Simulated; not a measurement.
**One shape, several levels: GaH3 (SMILES [GaH3])**

Aim: a comparison of 6 runs (UHF/STO-3G, B2PLYP/STO-3G, BLYP/STO-3G, PBE0/STO-3G, UPBE/STO-3G, UPBE0/STO-3G) of GaH3. 

The calculation is run with an electronic-structure code.

79 further runs of the same task are left out: 55 that didn't finish, 24 set aside as unsound or not needed.

## 1. The molecule

GaH3 has 4 atoms, charge 0, and is taken as a singlet. As SMILES, `[GaH3]`. The H2–Ga1 distance was set to 3.921 Å, away from the relaxed value. At this shape a bond of the SMILES string is far longer than usual.

Bond lengths: Ga1–H3 1.568 Å, Ga1–H4 1.568 Å. Angles: H3–Ga1–H4 120.0°.

## 2. A single-point energy at UHF/STO-3G (run 1)

molecule.yaml

```yaml
crystal:
  periodic: [false, false, false]
  atoms:
    - {symbol: Ga, position_ang: [-1.845111, -0.552953, -1.343058]}
    - {symbol: H, position_ang: [1.252400, 0.343800, 0.887700]}
    - {symbol: H, position_ang: [-2.410611, -2.015853, -1.348158]}
    - {symbol: H, position_ang: [-2.516911, 0.550647, -2.232158]}
basis:
  gaussian: {orbitals: STO-3G}
magnetization: {spin_polarized: true, initial_magnetization: 0}
hamiltonian: {xc: hf}
accuracy: high
```

Command:

```
$ dft run molecule.yaml --threads 1 --pin off --max-ram 2610MiB --events-out events.jsonl --progress --plain --runs-dir runs
```

Output:

```text
Warning: RAYON_NUM_THREADS=1 ignored (pool sized by the plan → 1); use --threads N
Functional definition: HF
  name "HF"
  exchange = exact_x
  correlation = 0
251 factors; integrals over basis functions are off by at most 8.3e-9 eV
mean field evaluation 1: about -51757.2017 eV, gradient 8.8e0 eV
mean field evaluation 2: about -51757.2117 eV, gradient 8.8e0 eV
mean field evaluation 4: about -51760.2976 eV, gradient 9.1e0 eV
mean field evaluation 8: about -51760.2978 eV, gradient 9.1e0 eV
mean field evaluation 16: about -51769.4859 eV, gradient 4.4e0 eV
mean field evaluation 32: about -51771.2212 eV, gradient 1.5e-8 eV
mean field evaluation 64: about -51771.1124 eV, gradient 8.3e-2 eV
mean field evaluation 96: about -51770.9627 eV, gradient 2.7e0 eV
mean field evaluation 128: about -51771.4162 eV, gradient 8.2e-2 eV
mean field evaluation 160: about -51771.4161 eV, gradient 4.1e-2 eV
mean field evaluation 192: about -51771.3645 eV, gradient 1.7e-2 eV
mean field evaluation 224: about -51770.4089 eV, gradient 1.6e0 eV
mean field evaluation 256: about -51770.2351 eV, gradient 4.3e0 eV
mean field evaluation 288: about -51771.3942 eV, gradient 4.7e-2 eV
mean field evaluation 320: about -51771.3915 eV, gradient 5.9e-2 eV
mean field evaluation 352: about -51771.1758 eV, gradient 2.5e0 eV
mean field evaluation 384: about -51770.8585 eV, gradient 3.3e-1 eV
mean field evaluation 416: about -51760.0301 eV, gradient 1.0e1 eV
mean field evaluation 448: about -51762.2509 eV, gradient 1.0e-5 eV
mean field evaluation 480: about -51770.5420 eV, gradient 1.2e0 eV
mean field -51771.41633501 eV, -1902.5644583853 hartree, gradient 1.6e-8 eV, S^2 2.005346; 9 other end points of the search recorded, 0 dependent functions left out
reference -51771.41633501 eV, -1902.5644583853 hartree; 17, 17 occupied and 4, 4 virtual orbitals, 251 factors
Total energy: -51771.41633501 eV, -1902.5644583853 hartree
```

Wall time 0.91 s (1 thread of Arm Neoverse V1, shared host).

## 3. A single-point energy at B2PLYP/STO-3G (run 2)

job.yaml

```yaml
crystal:
  periodic: [false, false, false]
  atoms:
    - symbol: Ga
      position_ang: [-1.845111, -0.552953, -1.343058]
    - symbol: H
      position_ang: [1.252400, 0.343800, 0.887700]
    - symbol: H
      position_ang: [-2.410611, -2.015853, -1.348158]
    - symbol: H
      position_ang: [-2.516911, 0.550647, -2.232158]
basis:
  gaussian:
    orbitals: STO-3G
hamiltonian:
  xc: {name: B2PLYP}
correlation:
  frozen_orbitals: {Ga: 9, H: 0}
accuracy: high
```

Command:

```
$ dft run job.yaml --threads 1 --pin off --max-ram 2610MiB --events-out events.jsonl --progress --plain --runs-dir runs
```

Output, cut to the lines that bear on the results:

```text
Warning: RAYON_NUM_THREADS=1 ignored (pool sized by the plan → 1); use --threads N
Functional definition: B2PLYP
  name "B2PLYP"
[...]
251 factors; integrals over basis functions are off by at most 8.3e-9 eV
[...]
mean field -51791.29288737 eV, -1903.2949082115 hartree, gradient 2.9e-8 eV, S^2 0.000000; 7 other end points of the search recorded, 0 dependent functions left out; unrestricted orbitals would lower it
9 core orbitals not correlated: weight in the atoms' cores, before any rotation towards them, 1.000 or more for the frozen orbitals, at most 0.000 for the correlated occupied ones
reference -51791.29290616 eV, -1903.2949089023 hartree; 8, 8 occupied and 4, 4 virtual orbitals, 251 factors
second order -12.37064144 eV of doubles, -0.00000000 eV of singles
Total energy: -51794.63297935 eV, -1903.4176543280 hartree
```

Run time: 3.6 s. Hardware: 1 thread of Arm Neoverse V1, shared host.

Runs 3 to 5 aren't shown in full; the table further down has their settings and results.

## 4. The energy at UPBE0/STO-3G (run 6)

job.yaml

```yaml
crystal:
  periodic: [false, false, false]
  atoms:
    - {symbol: Ga, position_ang: [-1.845111, -0.552953, -1.343058]}
    - {symbol: H, position_ang: [1.252400, 0.343800, 0.887700]}
    - {symbol: H, position_ang: [-2.410611, -2.015853, -1.348158]}
    - {symbol: H, position_ang: [-2.516911, 0.550647, -2.232158]}
basis:
  gaussian: {orbitals: STO-3G}
magnetization: {spin_polarized: true}
hamiltonian: {xc: {name: PBE0}}
accuracy: high
```

Command:

```
$ dft run job.yaml --threads 1 --pin off --max-ram 2610MiB --events-out events.jsonl --progress --plain --runs-dir runs
```

Output, cut to the lines that bear on the results:

```text
Warning: RAYON_NUM_THREADS=1 ignored (pool sized by the plan → 1); use --threads N
Functional definition: PBE0
  name "PBE0"
[...]
251 factors; integrals over basis functions are off by at most 8.3e-9 eV
[...]
mean field -51799.91583203 eV, -1903.6117955833 hartree, gradient 2.8e-8 eV, S^2 1.325315; 10 other end points of the search recorded, 0 dependent functions left out
reference -51799.91583368 eV, -1903.6117956439 hartree; 17, 17 occupied and 4, 4 virtual orbitals, 251 factors
Total energy: -51799.91583368 eV, -1903.6117956439 hartree
```

It took 13 s on 1 thread of Arm Neoverse V1, shared host; peak memory 0.11 GiB.

## 5. Overview of the runs

```csv
run,level,frozen core orbitals,energy (Eh),wall time
1,UHF/STO-3G,–,-1902.564458,0.91 s
2,B2PLYP/STO-3G,9,-1903.417654,3.6 s
3,BLYP/STO-3G,–,-1903.689512,2.9 s
4,PBE0/STO-3G,–,-1903.494798,2.1 s
5,UPBE/STO-3G,–,-1903.460741,9 s
6,UPBE0/STO-3G,–,-1903.611796,13 s
```

## 6. Results

| quantity | value |
| --- | --- |
| run 6: total energy | -1903.61180 Eh |
| run 6: ⟨S²⟩ | 1.325 |

What this shows: Totals of different functionals can't be ranked against each other. In run 2 the log says that unrestricted orbitals would lower the reference, so the values rest on an unstable closed-shell determinant (other closed-shell runs at this shape may share the fault). In runs 1, 2, 3, 4, 5, 6 the basis is minimal, so the values are rough. Spin contamination of the reference: run 1 ⟨S²⟩ = 2.01, run 6 ⟨S²⟩ = 1.33, run 5 ⟨S²⟩ = 1.26. Where it is this large, the reference is a mixture of spin states, and values that rest on it are in doubt. All runs together took 31 s, the longest 13 s.
